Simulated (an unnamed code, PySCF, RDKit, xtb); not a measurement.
# SiN2H3F+: a search for the lowest isomer

Given the formula SiN2H3F+ (charge +1, odd number of electrons) and nothing else, which arrangement of the atoms is the most stable in the gas at 600 K, and what are its properties?

The funnel: GFN2-xTB relaxations, single points with a density functional, relaxations at B3LYP-D3(BJ)/def2-SVP, harmonic vibrations, and a last energy at a higher level. All values are calculated.

6 further runs of the same task are left out: 6 set aside as unsound or not needed.

## 1. Drawing up candidates

All bonding patterns within simple valence rules are listed by program: one Lewis structure each, at most two rings and one unusual centre or charged pair. O–O, O–halogen and N–halogen bonds and N–N–N chains are not drawn. That gives 12 candidates.

```tsv
label	SMILES	spin
c070	[NH][NH2+][Si]F	doublet
c151	N=[NH+][SiH]F	doublet
c335	[N]=[NH+][SiH2]F	doublet
c413	[NH2+]=N[SiH]F	doublet
c454	[NH3+]/N=[Si]\F	doublet
c502	[N]=[Si]([NH3+])F	doublet
c512	[NH3+]/N=[Si]/F	doublet
c540	N/[NH+]=[Si]/F	doublet
c551	[NH][Si](=[NH2+])F	doublet
c754	N/[NH+]=[Si]\F	doublet
c900	F[Si]1N[NH2+]1	doublet
c944	F[Si@@H]1[N][NH2+]1	doublet
```

Candidates are built by distance geometry, with a force field where one applies, in up to four conformers (letters a to d). 8 starts with atoms placed at random are added, to find patterns that the rules miss.

## 2. First filter: tight binding

All 34 starts are relaxed the same way. One of them, c913 (atoms placed at random), in full:

start.xyz

```xyz
7
c913
F     -0.624280     0.854440     0.107650
N     -1.169030     0.129180    -1.478080
N     -2.193270    -0.191290    -0.555710
Si     0.294760    -0.031760     1.099180
H      1.131580    -1.293240     1.383460
H     -0.416500    -1.413500    -0.146130
H     -0.164960    -0.110900    -2.265330
```

Started as:

```bash
$ xtb start.xyz --gfn 2 --opt --chrg 1 --uhf 1
```

What it wrote, cut to the lines that bear on the results:

```text
* xtb version 6.7.1
[...]
          :  # basis functions                  25          :
[...]
          :  # electrons                        23          :
[...]
          :  Hamiltonian                  GFN2-xTB          :
[...]
          :  net charge                          1          :
          :  unpaired electrons                  1          :
[...]
   *** convergence criteria satisfied after 31 iterations ***
[...]
   *** GEOMETRY OPTIMIZATION CONVERGED AFTER 71 ITERATIONS ***
[...]
   *** convergence criteria satisfied after 3 iterations ***
[...]
         ::                     SUMMARY                     ::
         :::::::::::::::::::::::::::::::::::::::::::::::::::::
         :: total energy             -13.348389037543 Eh    ::
         :: gradient norm              0.000791172414 Eh/a0 ::
         :: HOMO-LUMO gap              0.691826276721 eV    ::
         ::.................................................::
         :: SCC energy               -13.465524342669 Eh    ::
         :: -> isotropic ES            0.135488740310 Eh    ::
         :: -> anisotropic ES         -0.010826859439 Eh    ::
         :: -> anisotropic XC          0.016607123461 Eh    ::
         :: -> dispersion             -0.002478358639 Eh    ::
         :: repulsion energy           0.117135305126 Eh    ::
         :: add. restraining           0.000000000000 Eh    ::
         :: total charge               1.000000000000 e     ::
         :::::::::::::::::::::::::::::::::::::::::::::::::::::
[...]
        12        1.0000           -0.5976568             -16.2631 (HOMO)
        13        0.0000           -0.5722326             -15.5712 (LUMO)
[...]
          | TOTAL ENERGY              -13.348389037543 Eh   |
          | GRADIENT NORM               0.000791172414 Eh/α |
          | HOMO-LUMO GAP               0.691826276721 eV   |
           -------------------------------------------------
[...]
```

## 3. The minima found

34 of the 34 relaxations converged; 18 ended on a minimum already found. 16 distinct structures remain:

```tsv
label	start	SMILES after	spin	energy (kcal/mol)	note
c944a	drawn and random	[NH2+]=N[SiH]F	doublet	0.0	bonds changed
c413a	drawn	[NH2+]=N[SiH]F	doublet	2.7	
c796	random and drawn	[NH][Si](=[NH2+])F	doublet	11.0	
c314	random	[F][SiH]1[NH][NH]1 ‡	doublet	18.7	
c070a	drawn	[NH2][NH][Si][F] ‡	doublet	20.5	bonds changed
c487	random and drawn	[NH2][NH][Si][F] ‡	doublet	20.7	
c151a	drawn	N=[NH+][SiH]F	doublet	26.4	
c151b	drawn	N=[NH+][SiH]F	doublet	26.8	
c803	random	[NH][N][SiH2][F] ‡	doublet	30.5	
c512a	drawn	[NH3+]/N=[Si]/F	doublet	33.6	
c454a	drawn	[NH3+]/N=[Si]\F	doublet	36.0	
c502a	drawn	[N]=[Si]([NH3+])F	doublet	36.5	
c335a	drawn	[N]=[NH+][SiH2]F	doublet	44.6	
c702	random	[FH].[NH2][N][Si] ‡	doublet	50.0	fell apart
c070b	drawn	[F][Si].[NH][NH2] ‡	doublet	59.0	loosely bound
c025	random	[FH].[NH][N][SiH] ‡	doublet	72.1	fell apart
```

‡ marks the bonded skeleton alone, with all bonds drawn single: no Lewis structure was assigned that passes a check against the bond lengths.

GFN2-xTB has no spin polarisation, so it can't rank spin states and is rough for open shells.

## 4. Single points on the low minima

A choice of the minima (the low ones first, few conformers of a pattern, up to a cap) and the lowest that fell apart get a single point at r2SCAN-D4/def2-SVP on the tight-binding geometry, and one at HF/STO-3G for comparison. The first, c944a:

input.yaml

```yaml
crystal:
  periodic: [false, false, false]
  atoms:
    - {symbol: F, position_ang: [-2.287689, 0.708879, 2.704182]}
    - {symbol: "N", position_ang: [-0.217171, 0.045458, 1.322837]}
    - {symbol: "N", position_ang: [0.819756, -0.297966, 0.643433]}
    - {symbol: Si, position_ang: [-0.750018, 0.439972, 2.842033]}
    - {symbol: H, position_ang: [-0.289127, 0.612023, 4.192170]}
    - {symbol: H, position_ang: [1.747912, -0.447565, 1.034380]}
    - {symbol: H, position_ang: [0.671871, -0.432078, -0.355953]}
basis:
  gaussian:
    orbitals: def2-SVP
total_charge: 1
magnetization:
  spin_polarized: true
  initial_magnetization: 1
hamiltonian:
  xc: {name: r2SCAN}
  dispersion: d4
scf:
  lower_state_search: "off"
output: {orbitals: {seedname: orbitals}}
```

Started as:

```bash
$ dft run input.yaml --threads 1 --pin off --max-ram 2610MiB --events-out events.jsonl --progress --plain --runs-dir runs
```

What it wrote, cut to the lines that bear on the results:

```text
Warning: RAYON_NUM_THREADS=1 ignored (pool sized by the plan → 1); use --threads N
Functional definition: r2SCAN
  name "r2SCAN"
[...]
862 factors; their error is unknown
[...]
mean field -13604.50211293 eV, -499.9562311875 hartree, gradient 5.0e-6 eV, S^2 0.754716; 0 other end points of the search recorded, 0 dependent functions left out
reference -13604.50212243 eV, -499.9562315364 hartree; 20, 19 occupied and 55, 56 virtual orbitals, 862 factors
Total energy: -13604.52551942 eV, -499.9570913601 hartree
Checks for a lower state left out: stability, starts, cluster_reference, orbital_swaps, neighbouring_geometries, increment
```

Run time: 1.8 s. Hardware: 1 thread of Intel Xeon 6975P-C (Granite Rapids), shared host.

Relative energies in kcal/mol, each column from its lowest structure that stays in one piece:

```tsv
label	SMILES	spin	GFN2-xTB	HF/STO-3G	r2SCAN-D4/def2-SVP
c796	[NH][Si](=[NH2+])F	doublet	11.0	11.4	0.0
c070a	[NH2][NH][Si][F] ‡	doublet	20.5	0.0	8.1
c487	[NH2][NH][Si][F] ‡	doublet	20.7	3.2	11.8
c314	[F][SiH]1[NH][NH]1 ‡	doublet	18.7	18.8	14.6
c413a	[NH2+]=N[SiH]F	doublet	2.7	48.0	18.9
c944a	[NH2+]=N[SiH]F	doublet	0.0	49.0	24.0
c702	[FH].[NH2][N][Si] ‡	doublet	50.0	56.2	46.5
```

‡ marks the bonded skeleton alone, with all bonds drawn single: no Lewis structure was assigned that passes a check against the bond lengths.

## 5. Patterns that tight binding lost

Some ordinary bonding patterns rearranged or fell apart under GFN2-xTB. Their starts are relaxed at r2SCAN-D4/def2-SVP instead (label ending in r). The first, c900ar:

input.yaml

```yaml
basis:
  gaussian:
    orbitals: def2-SVP
crystal:
  periodic: [false, false, false]
  atoms:
    - {symbol: F, position_ang: [-1.178160, -1.522173, 1.850071]}
    - {symbol: N, position_ang: [-0.480222, 1.047264, 1.574380]}
    - {symbol: "N", position_ang: [0.671677, 0.276066, 1.890551]}
    - {symbol: Si, position_ang: [-0.748613, -0.256767, 2.674091]}
    - {symbol: H, position_ang: [-0.885420, 0.704433, 0.674425]}
    - {symbol: H, position_ang: [1.327753, 0.759015, 2.517018]}
    - {symbol: H, position_ang: [1.004240, -0.422323, 1.258595]}
total_charge: 1
magnetization:
  spin_polarized: true
  initial_magnetization: 1
hamiltonian:
  xc: r2scan
  dispersion: d4
relax:
  f_tol: 0.01
output:
  orbitals: {seedname: orbitals}
```

Started as:

```bash
$ dft run input.yaml --threads 1 --pin off --max-ram 2610MiB --events-out events.jsonl --progress --plain --runs-dir runs
```

What it wrote, cut to the lines that bear on the results:

```text
Warning: RAYON_NUM_THREADS=1 ignored (pool sized by the plan → 1); use --threads N
[...]
[... 2 set-up lines as earlier in the session ...]
[...]
862 factors; their error is unknown
[...]
mean field -13603.67142167 eV, -499.9257038468 hartree, gradient 7.9e-5 eV, S^2 0.753767; 0 other end points of the search recorded, 0 dependent functions left out
[...]
reference -13603.67143102 eV, -499.9257041903 hartree; 20, 19 occupied and 55, 56 virtual orbitals, 862 factors
[...]
Atom 2 at     0.697316     0.187769     1.877881 Å, force    -0.001952     0.000653     0.001938 eV/Å
Atom 3 at    -0.983554    -0.364281     2.613253 Å, force    -0.000207     0.000468    -0.002865 eV/Å
Atom 4 at    -0.626052     1.472067     0.733732 Å, force     0.000506     0.004672    -0.000160 eV/Å
Atom 5 at     1.279626     0.887465     2.358788 Å, force    -0.002552     0.000560    -0.001840 eV/Å
Atom 6 at     1.252171    -0.367831     1.210820 Å, force    -0.000680    -0.000852    -0.001355 eV/Å
Dipole moment:     0.587029     0.760191    -0.034969 e Å
```

Wall time 45 s (1 thread of Intel Xeon 6975P-C (Granite Rapids), shared host).

Energies at r2SCAN-D4/def2-SVP after that relaxation, from the lowest structure of the screen (which was not relaxed at this level):

```tsv
label	SMILES	spin	energy (kcal/mol)
c900ar	F[Si]1N[NH2+]1	doublet	19.6
c944ar	F[Si@@H]1[N][NH2+]1	doublet	41.1
```

## 6. Refinement at B3LYP-D3(BJ)/def2-SVP

6 candidates are relaxed at B3LYP-D3(BJ)/def2-SVP (chosen among the lowest in one piece). The first, c796:

input.yaml

```yaml
crystal:
  periodic: [false, false, false]
  atoms:
    - {symbol: F, position_ang: [2.288856, 0.166979, -0.903905]}
    - {symbol: N, position_ang: [0.325603, -0.855746, 0.567981]}
    - {symbol: "N", position_ang: [-0.430776, 0.331998, -1.926678]}
    - {symbol: Si, position_ang: [0.740822, -0.065305, -0.856052]}
    - {symbol: H, position_ang: [1.006261, -1.132264, 1.273455]}
    - {symbol: H, position_ang: [-0.514951, 0.781234, -2.830780]}
    - {symbol: H, position_ang: [-0.625886, -1.107738, 0.811940]}
basis:
  gaussian:
    orbitals: def2-SVP
total_charge: 1
magnetization:
  spin_polarized: true
  initial_magnetization: 1
hamiltonian:
  xc: {name: B3LYP}
  dispersion: d3bj
relax:
  f_tol: 0.003
```

Started as:

```bash
$ dft run input.yaml --threads 1 --pin off --max-ram 2610MiB --events-out events.jsonl --progress --plain --runs-dir runs
```

What it wrote, cut to the lines that bear on the results:

```text
Warning: RAYON_NUM_THREADS=1 ignored (pool sized by the plan → 1); use --threads N
[...]
Functional definition: B3LYP
  name "B3LYP"
[...]
786 factors; integrals over basis functions are off by at most 4.3e-4 eV
[...]
mean field -13609.39600397 eV, -500.1360783659 hartree, gradient 4.9e-6 eV, S^2 0.760190; 2 other end points of the search recorded, 0 dependent functions left out
[...]
Atom 2 at    -0.519759     0.296260    -1.872144 Å, force     0.000573    -0.000126    -0.000248 eV/Å
Atom 3 at     0.748542    -0.080007    -0.824776 Å, force     0.000436     0.001000    -0.000762 eV/Å
Atom 4 at     0.984981    -1.146443     1.288595 Å, force    -0.000653    -0.000167     0.000110 eV/Å
Atom 5 at    -0.384191     0.767562    -2.779027 Å, force    -0.000506    -0.000273     0.000630 eV/Å
Atom 6 at    -0.648715    -1.088633     0.773625 Å, force    -0.000485    -0.000620     0.000927 eV/Å
Dipole moment:    -0.322933    -0.141460     0.175884 e Å
```

It took 18 s on 1 thread of Intel Xeon 6975P-C (Granite Rapids), shared host.

Energy change by step (eV): 0.0000, -0.0397, -0.0806, -0.0992, -0.1028, -0.1034, -0.1035.

After the run. Bond lengths: F1–Si4 1.577 Å, N2–Si4 1.646 Å, N3–Si4 1.687 Å, N2–H5 1.022 Å, N3–H6 1.031 Å, N2–H7 1.023 Å. Angles: F1–Si4–N2 116.3°, F1–Si4–N3 127.9°, N2–Si4–N3 115.8°, Si4–N2–H5 124.5°, Si4–N2–H7 121.7°, Si4–N3–H6 123.3°, H5–N2–H7 113.9°.

## 7. Ranking at B3LYP-D3(BJ)/def2-SVP

```tsv
label	spin	r2SCAN-D4/def2-SVP (kcal/mol)	B3LYP-D3(BJ)/def2-SVP, relaxed (kcal/mol)	time
c070a	doublet	8.1	0.0	18 s
c796	doublet	0.0	1.2	18 s
c487	doublet	11.8	3.2	22 s
c314	doublet	14.6	15.8	15 s
c413a	doublet	18.9	18.4	58 s
c900ar	doublet	19.6	23.1	19 s
```

c070a: Bond lengths: N2–N3 1.312 Å, F1–Si4 1.633 Å, N2–Si4 1.918 Å, N2–H5 1.026 Å, N3–H6 1.022 Å, N3–H7 1.025 Å. Angles: N3–N2–Si4 123.4°, F1–Si4–N2 89.2°, N2–N3–H6 121.6°, N2–N3–H7 117.2°, N3–N2–H5 113.6°, Si4–N2–H5 123.0°, H6–N3–H7 121.2°.

c796: Bond lengths: F1–Si4 1.577 Å, N2–Si4 1.646 Å, N3–Si4 1.687 Å, N2–H5 1.022 Å, N3–H6 1.031 Å, N2–H7 1.023 Å. Angles: F1–Si4–N2 116.3°, F1–Si4–N3 127.9°, N2–Si4–N3 115.8°, Si4–N2–H5 124.5°, Si4–N2–H7 121.7°, Si4–N3–H6 123.3°, H5–N2–H7 113.9°.

c487: Bond lengths: N2–N3 1.312 Å, F1–Si4 1.615 Å, N3–Si4 1.925 Å, N3–H5 1.028 Å, N2–H6 1.022 Å, N2–H7 1.022 Å. Angles: N2–N3–Si4 127.2°, F1–Si4–N3 89.6°, N2–N3–H5 113.5°, Si4–N3–H5 119.3°, N3–N2–H6 119.4°, N3–N2–H7 121.2°, H6–N2–H7 119.4°.

c314: Bond lengths: N2–N3 1.354 Å, F1–Si4 1.580 Å, N2–Si4 1.756 Å, N3–Si4 1.756 Å, N2–H5 1.024 Å, Si4–H6 1.458 Å, N3–H7 1.024 Å. Some angles: N2–N3–Si4 67.3°, N3–N2–Si4 67.3°, F1–Si4–N2 117.0°, F1–Si4–N3 117.0°, N2–Si4–N3 45.4°, N2–N3–H7 126.4°, Si4–N3–H7 165.2°, N3–N2–H5 126.4°, Si4–N2–H5 165.2°, F1–Si4–H6 115.7°.

## 8. Harmonic analysis of the finalists

The lowest few in one piece go on as finalists (c314, c413a, c900ar drop out). Harmonic vibrations at B3LYP-D3(BJ)/def2-SVP test each finalist and give the zero-point energy and the thermal terms. The first, c070a:

input.yaml

```yaml
crystal:
  periodic: [false, false, false]
  atoms:
    - {symbol: F, position_ang: [2.030022, 0.659409, 0.607778]}
    - {symbol: "N", position_ang: [0.431652, -0.572726, 2.086443]}
    - {symbol: "N", position_ang: [0.074745, -1.129939, 0.953854]}
    - {symbol: Si, position_ang: [1.806144, 0.758293, 2.222050]}
    - {symbol: H, position_ang: [-0.095063, -0.916492, 2.896855]}
    - {symbol: H, position_ang: [-0.661856, -1.836877, 0.913870]}
    - {symbol: H, position_ang: [0.566425, -0.826362, 0.107536]}
basis:
  gaussian: {orbitals: def2-SVP}
total_charge: 1
magnetization: {spin_polarized: true, initial_magnetization: 1}
hamiltonian: {xc: {name: B3LYP}, dispersion: d3bj}
scf: {lower_state_search: "off"}
phonons: {}
```

Started as:

```bash
$ dft run input.yaml --threads 1 --pin off --max-ram 2610MiB --events-out events.jsonl --progress --plain --runs-dir runs
```

What it wrote, cut to the lines that bear on the results:

```text
Warning: RAYON_NUM_THREADS=1 ignored (pool sized by the plan → 1); use --threads N
[... 2 set-up lines as earlier in the session ...]
[...]
800 factors; integrals over basis functions are off by at most 4.5e-4 eV
[...]
mean field -13609.55231432 eV, -500.1418226653 hartree, gradient 2.3e-6 eV, S^2 0.753317; 0 other end points of the search recorded, 0 dependent functions left out
[...]
Atom 5 at    -0.661856    -1.836877     0.913870 Å, force    -0.000224    -0.000263    -0.000124 eV/Å
Atom 6 at     0.566425    -0.826362     0.107536 Å, force    -0.000734    -0.000892    -0.000867 eV/Å
Dipole moment:    -0.690596    -0.609157     0.240555 e Å
Vibrations: 187.78 233.39 345.30 437.21 470.19 523.23 760.52 866.08 1153.65 1413.61 1480.51 1610.54 3460.39 3499.03 3606.36 cm⁻¹, zero-point energy 1.242804 eV
Checks for a lower state left out: stability, starts, cluster_reference, orbital_swaps, neighbouring_geometries, increment
```

It took 53 s on 1 thread of Intel Xeon 6975P-C (Granite Rapids), shared host.

## 9. Zero-point energy and free-energy terms

At 600 K and 1 atm, ideal gas, rigid rotor and harmonic oscillator:

```tsv
label	SMILES	spin	point group	lowest mode (cm⁻¹)	zero-point (kcal/mol)	G − E (kcal/mol)
c070a	[NH2][NH][Si][F] ‡	doublet	Cs	188	28.7	-13.9
c796	[NH][Si](=[NH2+])F	doublet	Cs	54	26.5	-17.9
c487	[NH2][NH][Si][F] ‡	doublet	Cs	153	28.3	-15.1
```

‡ marks the bonded skeleton alone, with all bonds drawn single: no Lewis structure was assigned that passes a check against the bond lengths.

## 10. Energies at the top level

Each finalist gets a single point at CCSD(T)/def2-SVP + MP2/def2-TZVPP - MP2/def2-SVP.

c070a, CCSD(T)/def2-SVP:

input.yaml

```yaml
crystal:
  periodic: [false, false, false]
  atoms:
    - {symbol: F, position_ang: [2.030022, 0.659409, 0.607778]}
    - {symbol: N, position_ang: [0.431652, -0.572726, 2.086443]}
    - {symbol: N, position_ang: [0.074745, -1.129939, 0.953854]}
    - {symbol: Si, position_ang: [1.806144, 0.758293, 2.222050]}
    - {symbol: H, position_ang: [-0.095063, -0.916492, 2.896855]}
    - {symbol: H, position_ang: [-0.661856, -1.836877, 0.913870]}
    - {symbol: H, position_ang: [0.566425, -0.826362, 0.107536]}
basis:
  gaussian: {orbitals: def2-SVP}
total_charge: 1
magnetization: {spin_polarized: true, initial_magnetization: 1}
correlation: {method: ccsd_t, frozen_orbitals: {Si: 5, "N": 1, F: 1, H: 0}}
scf: {omitted_lower_state_checks: [cluster_reference]}
```

Started as:

```bash
$ dft run input.yaml --threads 1 --pin off --max-ram 2610MiB --events-out events.jsonl --progress --plain --runs-dir runs
```

What it wrote, cut to the lines that bear on the results:

```text
Warning: RAYON_NUM_THREADS=1 ignored (pool sized by the plan → 1); use --threads N
Functional definition: HF
  name "HF"
[...]
736 factors; integrals over basis functions are off by at most 1.3e-3 eV
[...]
mean field -13565.35235114 eV, -498.5175039784 hartree, gradient 2.8e-6 eV, S^2 0.766470; 3 other end points of the search recorded, 0 dependent functions left out
8 core orbitals not correlated: weight in the atoms' cores, before any rotation towards them, 1.000 or more for the frozen orbitals, at most 0.000 for the correlated occupied ones
reference -13565.35235114 eV, -498.5175039784 hartree; 12, 11 occupied and 55, 56 virtual orbitals, 736 factors
second order -15.74799404 eV of doubles, -0.00000000 eV of singles
cycle   1  -16.08750311 eV  change   -3.4e-1 eV  update   1.0e-1
[...]
cycle  11  -16.66257413 eV  change   -5.9e-6 eV  update   1.7e-5
perturbative correction -0.42370562 eV, -0.0155708942 hartree
Total energy: -13582.43863089 eV, -499.1454131778 hartree
Checks for a lower state left out: cluster_reference
```

It took 7.5 s on 1 thread of Intel Xeon 6975P-C (Granite Rapids), shared host.

## 11. c070a at MP2/def2-TZVPP

input.yaml

```yaml
crystal:
  periodic: [false, false, false]
  atoms:
    - symbol: F
      position_ang: [2.030022, 0.659409, 0.607778]
    - symbol: N
      position_ang: [0.431652, -0.572726, 2.086443]
    - symbol: "N"
      position_ang: [0.074745, -1.129939, 0.953854]
    - symbol: Si
      position_ang: [1.806144, 0.758293, 2.222050]
    - symbol: H
      position_ang: [-0.095063, -0.916492, 2.896855]
    - symbol: H
      position_ang: [-0.661856, -1.836877, 0.913870]
    - symbol: H
      position_ang: [0.566425, -0.826362, 0.107536]
basis:
  gaussian:
    orbitals: def2-TZVPP
total_charge: 1
magnetization:
  spin_polarized: true
  initial_magnetization: 1
correlation:
  method: mp2
  frozen_orbitals: {Si: 5, "N": 1, F: 1, H: 0}
```

Started as:

```bash
$ dft run input.yaml --threads 1 --pin off --max-ram 2610MiB --events-out events.jsonl --progress --plain --runs-dir runs
```

What it wrote, cut to the lines that bear on the results:

```text
Warning: RAYON_NUM_THREADS=1 ignored (pool sized by the plan → 1); use --threads N
[... 2 set-up lines as earlier in the session ...]
[...]
1078 factors; integrals over basis functions are off by at most 1.3e-3 eV
[...]
mean field -13575.26116039 eV, -498.8816460019 hartree, gradient 3.2e-7 eV, S^2 0.771028; 3 other end points of the search recorded, 0 dependent functions left out
8 core orbitals not correlated: weight in the atoms' cores, before any rotation towards them, 1.000 or more for the frozen orbitals, at most 0.000 for the correlated occupied ones
reference -13575.26116039 eV, -498.8816460019 hartree; 12, 11 occupied and 157, 158 virtual orbitals, 1078 factors
second order -20.02153667 eV of doubles, -0.00000000 eV of singles
Total energy: -13595.28269706 eV, -499.6174239034 hartree
```

It took 11 s on 1 thread of Intel Xeon 6975P-C (Granite Rapids), shared host.

(Continued in part 2 of 2.)
